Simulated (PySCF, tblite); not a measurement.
# C₆H₁₀AlAsO: geometry, infrared bands and NMR shifts, part 2 of 2

tblite 0.8.0 and PySCF 2.14.0. Atoms count from 0. Earlier steps stand in the parts before.

## 3. Harmonic vibrations with GFN2-xTB

The job: settings as JSON, then the geometry in Å.

```
{"job": {"kind": "ir", "xc": "GFN2-xTB", "basis": "xTB"}, "charge": 0, "multiplicity": 1}
C     -2.293053    -0.823842     0.364779
Al    -1.072337     0.288934    -0.763829
As    -1.568761     2.560868    -1.430955
C      0.494991    -0.719847    -1.614630
C      1.258643    -0.438601    -0.372548
C      2.473252    -0.711743     0.171621
C      2.506874    -0.076780     1.443911
C      1.312776     0.544309     1.599437
O      0.546857     0.330484     0.505768
H     -3.314967    -0.833342    -0.032229
H     -2.381176    -0.464899     1.399737
H     -1.983275    -1.873266     0.434921
H     -2.101354     2.655579    -0.011197
H     -2.870404     1.905075    -1.828978
H      0.470200    -1.799244    -1.795805
H      1.028422    -0.289012    -2.472451
H      3.259203    -1.291569    -0.268678
H      3.320477    -0.090133     2.140886
H      0.903830     1.136277     2.394296
```

Log:

```text
mode    cm-1     km/mol
  1      14.8      0.15
  2      42.4      0.66
  3      69.7      0.25
  4      76.7      0.89
  5      81.7      0.24
  6     111.3      1.86
  7     123.4      0.23
  8     196.0     32.97
  9     229.8      2.42
 10     258.9      1.36
 11     361.7     21.73
 12     413.5     43.55
 13     469.1      3.92
 14     473.2     16.11
 15     517.3     43.26
 16     551.8     55.97
 17     578.7      0.30
 18     590.6     87.36
 19     603.4    167.96
 20     638.5    127.93
 21     678.4     20.46
 22     739.1      9.91
 23     821.6     11.41
 24     849.2      0.85
 25     851.3      1.21
 26     922.0     45.75
 27     995.1    168.25
 28    1032.8     33.28
 29    1065.6      2.95
 30    1073.2      1.04
 31    1109.2     40.10
 32    1117.8     25.89
 33    1171.3     25.79
 34    1210.0      1.85
 35    1328.7     11.13
 36    1348.7     13.84
 37    1438.7      7.71
 38    1464.3      1.26
 39    1470.7      1.40
 40    1497.8     64.57
 41    1605.2     25.11
 42    1775.7    671.04
 43    1831.7    688.91
 44    2880.2     37.50
 45    2885.6     32.66
 46    2912.9     64.13
 47    2922.8      9.81
 48    2928.3     37.67
 49    3163.8      2.65
 50    3176.8     16.15
 51    3184.9     15.34
```

Which atoms move in the most intense modes:

```
cm⁻¹  km/mol                                atoms
 591    87.4  C4 21 %, O8 16 %, Al1 15 %, C3 12 %
 603   168.0  C4 20 %, Al1 16 %, O8 16 %, C3 13 %
 638   127.9                    Al1 40 %, C0 32 %
 995   168.2                   H13 49 %, H12 49 %
1498    64.6            C7 37 %, C6 30 %, C4 20 %
1776   671.0                             H12 98 %
1832   688.9                             H13 98 %
2913    64.1                    H11 53 %, H9 37 %
```

## 4. Nuclear shieldings: PBE0/pcSseg-1

The job, as its differences from that of step 3:

```diff
@@ -1,2 +1,2 @@
-{"job": {"kind": "ir", "xc": "GFN2-xTB", "basis": "xTB"}, "charge": 0, "multiplicity": 1}
+{"job": {"kind": "nmr", "xc": "PBE0", "basis": "pcSseg-1"}, "charge": 0, "multiplicity": 1}
 C     -2.293053    -0.823842     0.364779
```

Method: GIAO PBE0/pcSseg-1 NMR shielding, non-relativistic, gas phase.

Log:

```text
coarse grid: 74664 points
cycle   1  E = -2787.0619592306  dE =  5.367e-01  |g| = 8.597e-01  |ddm| = 4.145e+00
cycle   2  E = -2787.0446837583  dE =  1.728e-02  |g| = 7.599e-01  |ddm| = 1.046e+00
cycle   3  E = -2787.1494252018  dE = -1.047e-01  |g| = 1.471e-01  |ddm| = 6.492e-01
cycle   4  E = -2787.1542740489  dE = -4.849e-03  |g| = 4.922e-02  |ddm| = 1.656e-01
cycle   5  E = -2787.1548140833  dE = -5.400e-04  |g| = 1.602e-02  |ddm| = 5.107e-02
cycle   6  E = -2787.1548687846  dE = -5.470e-05  |g| = 5.295e-03  |ddm| = 1.691e-02
cycle   7  E = -2787.1548742792  dE = -5.495e-06  |g| = 1.229e-03  |ddm| = 4.640e-03
final grid: 157144 points
cycle   8  E = -2787.1548612717  dE =  3.483e-07  |g| = 1.839e-03  |ddm| = 2.694e-03
cycle   9  E = -2787.1548600157  dE =  1.256e-06  |g| = 3.102e-03  |ddm| = 3.500e-03
cycle  10  E = -2787.1548619539  dE = -1.938e-06  |g| = 2.952e-04  |ddm| = 2.249e-03
cycle  11  E = -2787.1548619762  dE = -2.235e-08  |g| = 4.143e-05  |ddm| = 2.954e-04
cycle  12  E = -2787.1548619765  dE = -3.065e-10  |g| = 9.851e-06  |ddm| = 3.922e-05
converged SCF energy = -2787.1548619765

GIAO shielding tensors (ppm)
atom      isotropic    diamagn.    paramagn.     s11        s22        s33       span
  0 C      189.448     251.597     -62.149    183.749    187.650    196.945     13.197
  1 Al     344.538     795.926    -451.388    310.822    328.829    393.963     83.141
  2 As    2110.862    2880.897    -770.035   1972.536   2003.076   2356.974    384.437
  3 C      173.560     248.533     -74.973    160.700    173.773    186.206     25.506
  4 C       17.925     260.497    -242.572    -63.050     37.595     79.230    142.280
  5 C       71.400     253.686    -182.286    -13.638     72.425    155.413    169.051
  6 C       63.942     260.514    -196.572    -28.184     60.223    159.786    187.970
  7 C       46.765     248.991    -202.225    -24.901     58.360    106.836    131.737
  8 O       60.888     405.637    -344.749    -37.735      2.595    217.805    255.540
  9 H       31.853      29.154       2.699     27.273     29.295     38.991     11.719
 10 H       31.683      31.461       0.222     27.668     29.415     37.965     10.297
 11 H       31.728      31.305       0.423     26.771     29.707     38.706     11.935
 12 H       30.694      30.157       0.537     23.726     25.527     42.829     19.102
 13 H       31.065      28.845       2.220     24.063     25.481     43.652     19.589
 14 H       29.648      30.258      -0.610     25.834     27.015     36.094     10.260
 15 H       29.585      29.566       0.019     25.974     27.103     35.680      9.706
 16 H       25.292      33.194      -7.903     22.622     25.165     28.088      5.466
 17 H       24.829      31.329      -6.500     22.931     25.086     26.469      3.538
 18 H       24.506      31.170      -6.664     21.002     24.713     27.802      6.799
```

Wall time 2.1 min (1 thread of Arm Neoverse N1, shared host); peak memory 1.1 GiB.

The references, computed at this level on geometries of the same kind, shield at (ppm): 1H TMS 31.72, 13C TMS 186.9, 17O H2O 336.1, 27Al AlH4- 490.0, 75As AsH3 1989. Their shielding less the atom's gives the shift. The references are single molecules in the gas phase, so shifts against H2O, NH3, PH3, H3PO4 or CFCl3 are not on the usual liquid scales and can be off by tens of ppm. Shifts against hydride references such as AlH4− lie on their own scale. Atoms listed in one row are averaged.

```
       atoms                                               environment  σ (ppm)  δ (ppm)
          C4       substituted aromatic carbon next to the ring oxygen     17.9    169.0
          C7                       aromatic CH next to the ring oxygen     46.8    140.2
          C6                                               aromatic CH     63.9    123.0
          C5                                               aromatic CH     71.4    115.5
          C3                 sp3 CH2 bonded to Al, on an aromatic ring    173.6     13.4
          C0                                methyl carbon bonded to Al    189.4     -2.5
         H18        hydrogen on an aromatic CH next to the ring oxygen    24.51     7.21
         H17                                hydrogen on an aromatic CH    24.83     6.89
         H16                                hydrogen on an aromatic CH    25.29     6.43
    H14, H15  hydrogen on an sp3 CH2 bonded to Al, on an aromatic ring    29.62     2.10
    H12, H13                       hydrogen on an arsenic bonded to Al    30.88     0.84
H9, H10, H11                  hydrogen on a methyl carbon bonded to Al    31.75    -0.04
         Al1                                                              344.5    145.4
         As2                                 arsenic bonded to Al, 2 H     2111     -122
          O8                                                               60.9    275.2
```

Charges from the same density, by scheme (e):

```
atoms  Mulliken    IAO  Hirshfeld  ESP fit
   C0     -0.71  -0.79      -0.29    -0.79
  Al1      1.06   0.83       0.40     0.74
  As2     -0.46  -0.18      -0.07    -0.33
   C3     -0.47  -0.64      -0.24    -0.68
   C4      0.14   0.18       0.07     0.18
   C5     -0.14  -0.22      -0.08    -0.25
   C6     -0.16  -0.19      -0.07    -0.23
   C7      0.19  -0.02       0.01    -0.23
   O8     -0.53  -0.22      -0.01     0.10
```

Mayer bond orders: C0–Al1 0.87, Al1–As2 0.88, Al1–C3 0.71, C3–C4 1.01, C4–C5 1.62, C5–C6 1.25, C6–C7 1.65, C7–O8 0.96, O8–C4 0.87.

Ring of atoms C4, C5, C6, C7, O8: NICS(0) -12.0, NICS(1) -9.5, NICS(1)zz -23.5 ppm (means of both faces).

Orbitals, density, ELF and potential are computed afterwards from the orbital file.

Frontier orbitals at PBE0/pcSseg-1, with the share of their density that lies nearest to each atom:

```
orbital  energy (eV)                                   lies on
   HOMO        -6.78                As2 45 %; Al1 17 %; C0 7 %
   LUMO        -0.24  C4, C7 about 24 % each; O8 14 %; C6 12 %
```

ELF in a plane through or near 10 of the atoms.

Ten even steps from '0' (0.00) to '9' (1.00):
```
0000000000000000000000000000
0000000000000000000000000000
0000000000000000000000000000
0000000001797100000000000000
0000000005999700000000000000
0000475004999500000000000000
0005999534375000000000000000
0007999448325440000000000000
0002899427475882121000000000
0000013884053771102200000000
0000013425726211570200000000
0000389837647562520100000000
0000699964469589200000000000
0000399920142848830000000000
0000014100036654420000000000
0000000000013421100000000000
0000000000000000000000000000
0000000000000000000000000000
0000000000000000000000000000
0000000000000000000000000000
```
The map spans 12.6 Å across and 10.2 Å up, centred on the molecule. Atoms in the plane (x, y in Å): Al1 (1.3, -0.4), C3 (-0.2, -1.8), C4 (-1.2, -0.7), C5 (-2.5, -0.5), C6 (-2.7, 0.9), C7 (-1.5, 1.5), O8 (-0.6, 0.5), H16 (-3.3, -1.2), H17 (-3.7, 1.4), H18 (-1.2, 2.5).

log10 of the density (e/Å³) in the same plane.

Ten even steps from ' ' (-4.0) to '@' (1.9):
```
                                                        
                                                        
                  ....::....                            
            ....::----==--::..                          
      ....::::----==++**++==::............              
      ::----======++**##++==--....::::::::..            
    ..--==++**++****####**==----::------::::..          
    ..--++**########%%##****++========----::::..        
    ..--==++**%%%%##**######**++========----::....      
      ::--==++####****##%%##**++**++++====----::..      
      ::--==++##%%########**++**@@%%++++==----::..      
      ::--++**########@@##******##**++====----::..      
      ::--++************####****++++====--::::....      
      ..--==++++====++++##@@##**++==----::......        
        ..::--------==++******++==--::::..              
          ....::::::--==++++++==--::::..                
                  ..::----------::..                    
                    ....::::::..                        
                        ....                            
                                                        
```
The map spans 12.6 Å across and 10.2 Å up, centred on the molecule. Atoms in the plane (x, y in Å): Al1 (1.3, -0.4), C3 (-0.2, -1.8), C4 (-1.2, -0.7), C5 (-2.5, -0.5), C6 (-2.7, 0.9), C7 (-1.5, 1.5), O8 (-0.6, 0.5), H16 (-3.3, -1.2), H17 (-3.7, 1.4), H18 (-1.2, 2.5).

On the surface of density 0.002 e/bohr³ the electrostatic potential runs from -0.76 V near As2 to 1.49 V near Al1.

## 5. Results

This closing draws on all 2 parts.

| quantity | value |
| --- | --- |
| strongest single infrared mode (GFN2-xTB) | 1832 cm⁻¹, 689 km/mol |
| zero-point energy (GFN2-xTB) | 82.7 kcal/mol |
| 13C shifts against TMS (PBE0/pcSseg-1) | 169.0, 140.2, 123.0, 115.5, 13.4, -2.5 ppm |
| 1H shifts against TMS (PBE0/pcSseg-1, means over atoms taken as alike) | 7.21, 6.89, 6.43, 2.10, 0.84, -0.04 ppm |
| 27Al shifts against AlH4- (PBE0/pcSseg-1) | 145.4 ppm |
| 75As shifts against AsH3 (PBE0/pcSseg-1) | -122 ppm |
| 17O shifts against H2O (PBE0/pcSseg-1) | 275.2 ppm |
| surface potential, least and greatest | -0.76 V and 1.49 V |

**Reading.** Over 283 steps the energy fell by 0.719 eV; of the close pairs, Al1–O8 changed most, 3.649 to 2.058 Å. No mode is imaginary among the 51: a minimum at this level. The strongest single mode, at 1832 cm⁻¹, moves mainly H13. Unscaled tight-binding wavenumbers are off by several per cent, some by more. Its intensities can rank the bands wrongly. At PBE0/pcSseg-1: The widest tensor belongs to As2: span 384 ppm, with a paramagnetic part of -770 ppm. NICS(1)zz of -23 ppm above the planar ring from C4 marks a diatropic (aromatic) ring current. Spin-orbit coupling is left out, which matters for shieldings and couplings at and beside the heavy atoms.
